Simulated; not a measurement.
**MoS: a scan of the volume**

The task, for MoS: follow energy and moments against volume.

Method: DFT r2SCAN+U, scalar-relativistic, plane waves, PAW.

6 further runs of the same task are left out: 6 that didn't finish. Runs told in other sessions of the task aren't counted.

### 1 The system as given

Symmetry: Fm-3m, No. 225, cubic system. The conventional cell has a = 5.468 Å, b = 5.468 Å, c = 5.468 Å, α = 90.00°, β = 90.00°, γ = 90.00°. Mo (site symmetry m-3m) is surrounded by 6 S at 2.73 Å. S (site symmetry m-3m) is surrounded by 6 Mo at 2.73 Å.

Structure file:

```cif
data_structure
_symmetry_space_group_name_H-M 'Fm-3m'
_symmetry_Int_Tables_number 225
_cell_length_a 5.4679
_cell_length_b 5.4679
_cell_length_c 5.4679
_cell_angle_alpha 90.000
_cell_angle_beta 90.000
_cell_angle_gamma 90.000
_cell_volume 163.48
loop_
_atom_site_label
_atom_site_type_symbol
_atom_site_symmetry_multiplicity
_atom_site_Wyckoff_symbol
_atom_site_fract_x
_atom_site_fract_y
_atom_site_fract_z
_atom_site_occupancy
Mo1 Mo 4 a 0.00000 0.00000 0.00000 1
S1 S 4 b 0.50000 0.00000 0.00000 1
```

It is the result of an earlier relaxation at this level (volume 20.43 Å³/atom; gap on the mesh: none (metal), site moments up to 3.3 μB).

The structure is invented: a known structure type filled with these elements, not a reported compound.

### 2 V/V0 = 0.8, start: antiferromagnetic, doubled cell, propagation vector (0, 1/2, 1/2)

Input file input.yaml:

```yaml
crystal:
  lattice:
    - [0.0, 2.5379664848, 2.5379664848]
    - [5.0759329697, 2.5379664848, 2.5379664848]
    - [5.0759329697, 5.0759329697, 0.0]
  atoms:
    - { symbol: Mo, position: [0.0, 1.0, 0.0], spin: 2.0 }
    - { symbol: S, position: [0.5, 0.5, 0.0] }
    - { symbol: Mo, position: [0.0, 1.0, 0.5], spin: -2.0 }
    - { symbol: S, position: [0.5, 0.5, 0.5] }
basis:
  ecutwfc: 500
kpoints:
  mp_grid: { grid: [14, 14, 7] }
hamiltonian:
  xc: r2scan
  hubbard: { sites: [{ species: Mo, l: d, u_eff: 4.38 }] }
scf:
  occupations: { method: gaussian, width: 0.1 }
output:
  forces: true
  stress: true
  eigenvalues: true
  populations: true
magnetization:
  spin_polarized: true
```

Launch:

```
$ dft run input.yaml --threads 1 --pin off --max-ram 2560MiB --backend cpu --events-out ev --progress --plain --runs-dir out
```

What it wrote, shortened:

```text
Warning: RAYON_NUM_THREADS=1 ignored (pool sized by the plan → 1); use --threads N
Mo: projections on atomic orbitals take those of the free atom [Ar 3d10] 4s2 4p6 4d5 5s1, of charge +0.00 (hamiltonian.pseudopotentials.projection_atoms); the dataset's partial waves leave at most 6.0e-6 of an orbital's norm unspanned inside its sphere
S: projections on atomic orbitals take those of the free atom [Ne] 3s2 3p4, of charge +0.00 (hamiltonian.pseudopotentials.projection_atoms); the dataset's partial waves leave at most 1.6e-7 of an orbital's norm unspanned inside its sphere
[...]
Pseudopotentials: kind: paw
Pseudopotential: Mo, paw, valence charge 14, recommended cutoff 500 eV (meta_gga), Mo.paw
Pseudopotential: S, paw, valence charge 6, recommended cutoff 500 eV (meta_gga), S.paw
Functional definition: r2SCAN
[...]
Crystal: 4 atoms, lattice volume = 65.391 Å³
Basis set: ecut = 500 eV, 1675 PW (Γ), exchange–correlation on 108×192×216 points (64 copies of the dense FFT grid, shifted against one another)
Bands: 27, of which v1, the nominal top of the filled ones, is band 20 counted from 1 (19 counted from 0)
Symmetry: 16 space group operations
Space group: P4/mmm (ITA 123), of the structure as read, at distance tolerance 4.0e-5 Å
Magnetic group: BNS 123.350 (UNI 1010), of the structure as read, at distance tolerance 4.0e-5 Å
k-points: 144 of 1372
[...]
Starting moments: Σ|m| = 4 μB on 2 of 4 sites
[...]
this state was not tested for a lower state beside it, because the mixer in use, unlike msr1, does not test its closes by its own steps (another_mixer; see scf.mixing.algorithm and scf.lower_state_search)
SCF converged after 15 iterations
Magnetization: 0.0000 μB (20.0000 up, 20.0000 down)
Absolute magnetization: 7.6680 μB (∫|ρ↑−ρ↓|, with the PAW one-centre terms)
Spin contamination: 3.8473 ħ² per cell (⟨S²⟩ above its minimum at these occupations)
Per-site moments (μB) at R_I (Å): [(2.791196924634607, 1.0469111749903124), (-0.013035587419499877, 1.0469111749903126), (-2.791196924634607, 1.0469111749903126), (0.01303558741949972, 1.0469111749903124)]
Free energy (F): -11741.203374 eV
[...]
E sigma→0 (E₀):  -11741.201052 eV
Entropy (-TS):   -0.004644 eV (-1.161 meV/atom)
Fermi energy:    15.710762 eV
[...]
--- Forces (eV/Å), atoms counted from 1 ---
  atom   1  Mo    -0.00000000     0.00000000     0.00000000
  atom   2  S     -0.00000000     0.00000000    -0.00000000
  atom   3  Mo     0.00000000    -0.00000000    -0.00000000
  atom   4  S      0.00000000     0.00000000     0.00000000
[...]
--- Stress (GPa, compression-positive) ---
       24.047883      -0.000000      -0.000000
       -0.000000      25.740705       0.000000
       -0.000000       0.000000      25.740705
  P = ⅓ Tr σ = 25.1764 GPa (251.764 kbar)
--- Band table (eV; the first three rows and the last of 288) ---
[... band rows left out ...]
[...]
Occupation matrices written to <dir>
--- Löwdin populations: 4 sites ---
  site symbol       q [e]    m [muB]
     0     Mo     13.4848     3.7684
     1      S      6.4043     0.0203
     2     Mo     13.4848    -3.7684
     3      S      6.4043    -0.0203
  spilling = 0.005548 (of n_electrons = 40.000000)
```

Run time: 2.2 min. Hardware: 1 thread of Intel Xeon at 2.50GHz (Skylake/Cascade Lake), shared host; peak memory 1.2 GiB.

Read-out: -2935.3003 eV/atom at zero smearing, pressure 25.18 GPa and no gap on the mesh. Site moments in spheres: Mo +2.79, Mo -2.79 μB; cell moment 0.00 μB. The log warns that the count of filled bands differs between k-points; that the state wasn't tested for a lower one.

### 3 V/V0 = 0.86, start: antiferromagnetic, doubled cell, propagation vector (0, 1/2, 1/2)

Edit input.yaml of step 2 so:

```diff
@@ -2,5 +2,5 @@
   lattice:
-    - [0.0, 2.5379664848, 2.5379664848]
-    - [5.0759329697, 2.5379664848, 2.5379664848]
-    - [5.0759329697, 5.0759329697, 0.0]
+    - [0.0, 2.5998923779, 2.5998923779]
+    - [5.1997847558, 2.5998923779, 2.5998923779]
+    - [5.1997847558, 5.1997847558, 0.0]
   atoms:
```

Launch:

```
$ dft run input.yaml --threads 1 --pin off --max-ram 2560MiB --backend cpu --events-out ev --progress --plain --runs-dir out
```

What it wrote:

```text
Warning: RAYON_NUM_THREADS=1 ignored (pool sized by the plan → 1); use --threads N
Mo: projections on atomic orbitals take those of the free atom [Ar 3d10] 4s2 4p6 4d5 5s1, of charge +0.00 (hamiltonian.pseudopotentials.projection_atoms); the dataset's partial waves leave at most 6.0e-6 of an orbital's norm unspanned inside its sphere
S: projections on atomic orbitals take those of the free atom [Ne] 3s2 3p4, of charge +0.00 (hamiltonian.pseudopotentials.projection_atoms); the dataset's partial waves leave at most 1.6e-7 of an orbital's norm unspanned inside its sphere
Engine: dft, x86_64-unknown-linux-gnu
[... 4 set-up lines as earlier in the session ...]
  parameter k0 = 0.174
  parameter k1 = 0.065
  parameter a1 = 4.9479
  exchange = r2scan_x(k0 = k0, k1 = k1, a1 = a1)
  correlation = r2scan_c
Crystal: 4 atoms, lattice volume = 70.295 Å³
Basis set: ecut = 500 eV, 1787 PW (Γ), exchange–correlation on 108×192×216 points (64 copies of the dense FFT grid, shifted against one another)
Bands: 27, of which v1, the nominal top of the filled ones, is band 20 counted from 1 (19 counted from 0)
[... 1 set-up line as earlier in the session ...]
Space group: P4/mmm (ITA 123), of the structure as read, at distance tolerance 4.1e-5 Å
Magnetic group: BNS 123.350 (UNI 1010), of the structure as read, at distance tolerance 4.1e-5 Å
k-points: 144 of 1372
Non-local potential: Mo, projectors of the file, l = 0: 3, l = 1: 2, l = 2: 2, l = 3: 1
Non-local potential: S, projectors of the file, l = 0: 2, l = 1: 2, l = 2: 2
PAW form: soft (Blöchl's): semilocal exchange-correlation on the pseudo side does not see the compensation charge
PAW frozen core: Mo, regenerated for the run's functional (the file was generated under x = pbe(κ = 0.804, μ = 0.2195149727645171), c = pbe(β = 0.06672455060314922))
PAW frozen core: S, regenerated for the run's functional (the file was generated under x = pbe(κ = 0.804, μ = 0.2195149727645171), c = pbe(β = 0.06672455060314922))
PAW one-centre angular grid: Mo, 590 points (default); XC on 160 Gauss nodes
PAW one-centre angular grid: S, 302 points (default); XC on 160 Gauss nodes
Initial density: superposition of atomic densities (chi_scale 0.1, normalization cell)
Starting moments: Σ|m| = 4 μB on 2 of 4 sites
Starting magnetic order: antiferromagnet; a translation exchanges its spin sublattices: spin-degenerate at every k-point
Initial wavefunctions: pseudopotential atomic-orbital guess
Functional: x = r2scan, c = r2scan; τ floored in thin density (d = 2e-4 eV/Å³)
SCF iter   1: F=—  HF=-11738.884257 eV  |F-HF|=—  |Δ(HF+E_count)|=         —  Δρ=4.50e-2 (↑4.50e-2 ↓4.50e-2)  dr2=4.36e0  dr2_τ=1.56e-1  dr2_m=7.13e-1  M=0.000 μB ∫|m|=6.081 μB  β_m=1.00  ethr=3.10e-3  ⟨swp⟩=5.1  Hψ=15926  notcnv=0
preconditioner: auto → Kerker (q_TF=auto, 2.484 Å⁻¹)  [metal: Δε(μ)=0.018 eV  Ē_g=8.813 eV  σ=0.100 eV  W_gap=0.10  n_scr=20 (ndim 8)  ℏωp=21.7 eV  f_vac=0.000  D(μ)=1.83/eV (n_scr^D=14)]
spin=Collinear: Kerker preconditioning applied to the charge; magnetization (m = ρ↑ − ρ↓) channel mixes plain (no charge-response kernel on spin).
SCF iter   2: F=—  HF=-11740.837657 eV  |F-HF|=—  |Δ(HF+E_count)|=    1.95e0  Δρ=2.30e-2 (↑2.30e-2 ↓2.30e-2)  dr2=1.65e0  dr2_τ=1.85e-2  dr2_m=1.12e-1  M=0.000 μB ∫|m|=7.102 μB  β_m=1.00  ethr=3.10e-3  ⟨swp⟩=2.1  Hψ=8585  notcnv=0  defer=214  κ⁻¹=1.0e0(r=1)
SCF iter   3: F=—  HF=-11741.079075 eV  |F-HF|=—  |Δ(HF+E_count)|=   2.41e-1  Δρ=1.02e-2 (↑1.02e-2 ↓1.02e-2)  dr2=1.10e-1  dr2_τ=1.70e-2  dr2_m=3.66e-2  M=0.000 μB ∫|m|=7.566 μB  β_m=1.00  ethr=3.10e-3  ⟨swp⟩=2.4  Hψ=7491  notcnv=0  defer=210  κ⁻¹=1.4e-2(r=2)
SCF iter   4: F=—  HF=-11741.397045 eV  |F-HF|=—  |Δ(HF+E_count)|=   3.18e-1  Δρ=5.18e-3 (↑5.18e-3 ↓5.18e-3)  dr2=3.89e-2  dr2_τ=1.81e-3  dr2_m=5.11e-3  M=0.000 μB ∫|m|=7.749 μB  β_m=1.00  ethr=2.75e-4  ⟨swp⟩=2.6  Hψ=7485  notcnv=0  defer=223  κ⁻¹=2.5e-3(r=3)
SCF iter   5: F=—  HF=-11741.577007 eV  |F-HF|=—  |Δ(HF+E_count)|=   1.80e-1  Δρ=1.35e-3 (↑1.35e-3 ↓1.35e-3)  dr2=2.53e-3  dr2_τ=2.60e-4  dr2_m=4.51e-4  M=0.000 μB ∫|m|=7.807 μB  β_m=0.30  ethr=9.73e-5  ⟨swp⟩=2.1  Hψ=7285  notcnv=0  defer=224
Mixer restart at iter 5: flushing history
spin-set hold released at iteration 5 (site moments contracting): the magnetisation degrees of freedom join the quasi-Newton model from the next iteration; the mixer history was flushed
SCF iter   6: F=—  HF=-11741.679564 eV  |F-HF|=—  |Δ(HF+E_count)|=   1.03e-1  Δρ=1.32e-3 (↑1.32e-3 ↓1.32e-3)  dr2=2.24e-3  dr2_τ=3.54e-5  dr2_m=6.07e-4  M=0.000 μB ∫|m|=7.839 μB  β_m=0.30  ethr=6.33e-6  ⟨swp⟩=2.0  Hψ=6486  notcnv=0  defer=225  κ⁻¹=1.0e0(r=1)
SCF iter   7: F=—  HF=-11741.788870 eV  |F-HF|=—  |Δ(HF+E_count)|=   1.09e-1  Δρ=1.14e-3 (↑1.14e-3 ↓1.14e-3)  dr2=1.20e-3  dr2_τ=1.14e-5  dr2_m=6.46e-4  M=0.000 μB ∫|m|=7.919 μB  β_m=0.30  ethr=5.60e-6  ⟨swp⟩=2.5  Hψ=7736  notcnv=0  defer=221  κ⁻¹=2.4e-3(r=2)
SCF iter   8: F=—  HF=-11741.789544 eV  |F-HF|=—  |Δ(HF+E_count)|=   6.74e-4  Δρ=7.35e-4 (↑7.35e-4 ↓7.35e-4)  dr2=6.01e-4  dr2_τ=3.28e-6  dr2_m=2.54e-4  M=0.000 μB ∫|m|=7.926 μB  β_m=0.30  ethr=3.01e-6  ⟨swp⟩=1.5  Hψ=5048  notcnv=0  defer=214  κ⁻¹=1.5e-3(r=3)
SCF iter   9: F=—  HF=-11741.790061 eV  |F-HF|=—  |Δ(HF+E_count)|=   5.17e-4  Δρ=2.17e-4 (↑2.17e-4 ↓2.17e-4)  dr2=4.72e-5  dr2_τ=8.35e-7  dr2_m=1.88e-5  M=0.000 μB ∫|m|=7.940 μB  β_m=0.30  ethr=1.50e-6  ⟨swp⟩=2.0  Hψ=6472  notcnv=0  defer=215  κ⁻¹=4.3e-5(r=4)
SCF iter  10: F=—  HF=-11741.790092 eV  |F-HF|=—  |Δ(HF+E_count)|=   3.10e-5  Δρ=1.10e-4 (↑1.10e-4 ↓1.10e-4)  dr2=1.25e-5  dr2_τ=2.30e-7  dr2_m=4.73e-6  M=0.000 μB ∫|m|=7.942 μB  β_m=0.30  ethr=1.18e-7  ⟨swp⟩=2.1  Hψ=5179  notcnv=0  defer=214  κ⁻¹=2.7e-5(r=5)
SCF iter  11: F=—  HF=-11741.790103 eV  |F-HF|=—  |Δ(HF+E_count)|=   1.14e-5  Δρ=2.69e-5 (↑2.69e-5 ↓2.69e-5)  dr2=1.15e-6  dr2_τ=2.14e-8  dr2_m=1.33e-7  M=0.000 μB ∫|m|=7.944 μB  β_m=0.30  ethr=3.12e-8  ⟨swp⟩=2.0  Hψ=5833  notcnv=0  defer=214  κ⁻¹=1.0e-6(r=6)
SCF iter  12: F=—  HF=-11741.790105 eV  |F-HF|=—  |Δ(HF+E_count)|=   1.83e-6  Δρ=8.53e-6 (↑8.53e-6 ↓8.53e-6)  dr2=1.28e-7  dr2_τ=5.34e-9  dr2_m=1.66e-8  M=0.000 μB ∫|m|=7.944 μB  β_m=0.30  ethr=2.88e-9  ⟨swp⟩=2.0  Hψ=5853  notcnv=0  defer=214  κ⁻¹=2.6e-7(r=7)
SCF iter  13: F=-11741.790105 eV  HF=-11741.790105 eV  |F-HF|=3.44e-8  |Δ(HF+E_count)|=   1.23e-7  Δρ=4.39e-6 (↑4.39e-6 ↓4.39e-6)  dr2=1.28e-8  dr2_τ=4.67e-10  dr2_m=6.79e-9  M=0.000 μB ∫|m|=7.944 μB  ethr=2.50e-10  ⟨swp⟩=9.8  Hψ=16267  notcnv=0
SCF 1 converged in 13 iterations: F = -11741.790105 eV  dr2 = 1.28e-8
this state was not tested for a lower state beside it, because the mixer in use, unlike msr1, does not test its closes by its own steps (another_mixer; see scf.mixing.algorithm and scf.lower_state_search)
SCF converged after 13 iterations
Magnetization: 0.0000 μB (20.0000 up, 20.0000 down)
Absolute magnetization: 7.9401 μB (∫|ρ↑−ρ↓|, with the PAW one-centre terms)
Spin contamination: 3.9579 ħ² per cell (⟨S²⟩ above its minimum at these occupations)
Per-site moments (μB) at R_I (Å): [(2.9353203136722703, 1.07245560588375), (0.007243062743039122, 1.07245560588375), (-2.9353203136722703, 1.07245560588375), (-0.007243062743039122, 1.07245560588375)]
Free energy (F): -11741.790105 eV
Harris-Foulkes:  -11741.790105 eV  (|F-HF|=3.44e-8)
Internal energy: -11741.785195 eV  (E = F + TS)
E sigma→0 (E₀):  -11741.787650 eV
Entropy (-TS):   -0.004910 eV (-1.227 meV/atom)
Fermi energy:    14.156115 eV
--- Per-component energies (eV) ---
  E_band       = -272.437596
  E_kinetic    = 1107.585897
  E_local      = -2350.957750  (includes V_loc(G=0)·N_el)
  E_nonlocal   = 353.530409
  E_hartree    = 800.188498
  E_xc         = -543.514048
  E_vxc        = -705.565186  (∫ρ·V_xc dr)
  E_hubbard    = 4.064152  (on-site DFT+U / exact-exchange correction)
  E_vhub       = -13.509201  (the Hubbard potential's part of the band-sum identity)
  E_paw        = -7659.387693  (= ΣΔE_a)
  E_vpaw       = -307.141631  (= ΣTr[D̂ρ^β])
  E_aug_tail   = 0.000006  (compensation charges beyond the density's cutoff)
  E_vtau       = 43.241709  (kinetic-family band-sum trace: ∫τ·v_τ [+ j·A + Jᵃ·Aᵃ] dr)
  E_ewald      = -3452.632724
  E_core_change = -0.661941  (= ΣΔE_core)
  E_smearing   = -0.004910  (= −TS)
  E_closure    = 0.000000  (closes the sum)
  Σ components = -11741.790105   (vs F -11741.790105, Δ=0.00e0)
--- Forces (eV/Å), atoms counted from 1 ---
  atom   1  Mo     0.00000000     0.00000000     0.00000000
  atom   2  S      0.00000000    -0.00000000     0.00000000
  atom   3  Mo     0.00000000    -0.00000000     0.00000000
  atom   4  S      0.00000000    -0.00000000    -0.00000000
  max |Σ_I F_I| component: 5.13e-30 eV/Å
--- Stress (GPa, compression-positive) ---
       13.143307       0.000000      -0.000000
        0.000000      14.082387      -0.000000
       -0.000000      -0.000000      14.082387
  P = ⅓ Tr σ = 13.7694 GPa (137.694 kbar)
--- Band table (eV; the first three rows and the last of 288) ---
  k-point 0 ↑: bands = ["-50.0699", "-47.2759", "-23.6916", "-23.6711", "-23.6711", "-20.4742", "-20.4742", "-20.4667", "-1.8577", "-0.7772", "7.8273", "8.0487", "9.7907", "9.7907", "9.9670", "9.9670", "11.1718", "11.2208", "11.2208", "11.2447", "11.8416", "15.0996", "16.0251", "16.2368", "17.4829", "17.7218", "17.7218"]
  k-point 1 ↑: bands = ["-50.0693", "-47.2756", "-23.6902", "-23.6832", "-23.6697", "-20.4870", "-20.4726", "-20.4666", "-1.7007", "-0.6956", "7.7275", "7.8019", "9.2538", "9.6688", "9.7229", "9.8334", "10.3024", "10.3038", "11.4838", "12.3245", "12.9106", "15.6077", "16.6666", "16.8657", "17.6348", "17.6746", "17.6907"]
  k-point 2 ↑: bands = ["-50.0691", "-47.2737", "-23.7093", "-23.6869", "-23.6666", "-20.5166", "-20.4689", "-20.4662", "-1.2919", "-0.5294", "6.9834", "7.5164", "8.3206", "8.6992", "9.4817", "9.7470", "9.9323", "10.3500", "11.9390", "12.6902", "14.9647", "16.6955", "17.0893", "17.5948", "17.6098", "18.2391", "18.8224"]
  k-point 143 ↓: bands = ["-50.0625", "-47.2715", "-23.7212", "-23.7212", "-23.6817", "-20.5268", "-20.5268", "-20.4582", "-0.8866", "-0.6190", "7.8171", "7.8171", "8.7688", "8.7688", "9.9277", "9.9734", "9.9734", "10.0490", "10.9929", "11.9088", "13.2462", "16.1158", "17.0001", "17.0001", "17.1783", "18.2425", "18.3648"]
Occupation matrices written to <dir>
--- Löwdin populations: 4 sites ---
  site symbol       q [e]    m [muB]
     0     Mo     13.4291     3.8901
     1      S      6.4692     0.0422
     2     Mo     13.4291    -3.8901
     3      S      6.4692    -0.0422
  spilling = 0.005082 (of n_electrons = 40.000000)
```

It took 2 min on 1 thread of Intel Xeon at 2.50GHz (Skylake/Cascade Lake), shared host; peak memory 1.3 GiB.

Result: -2935.4469 eV/atom at zero smearing, pressure 13.77 GPa and no gap on the mesh. Site moments in spheres: Mo +2.94, Mo -2.94 μB; cell moment 0.00 μB. The log warns that the count of filled bands differs between k-points; that the state wasn't tested for a lower one.

[end of part 1 of 2]
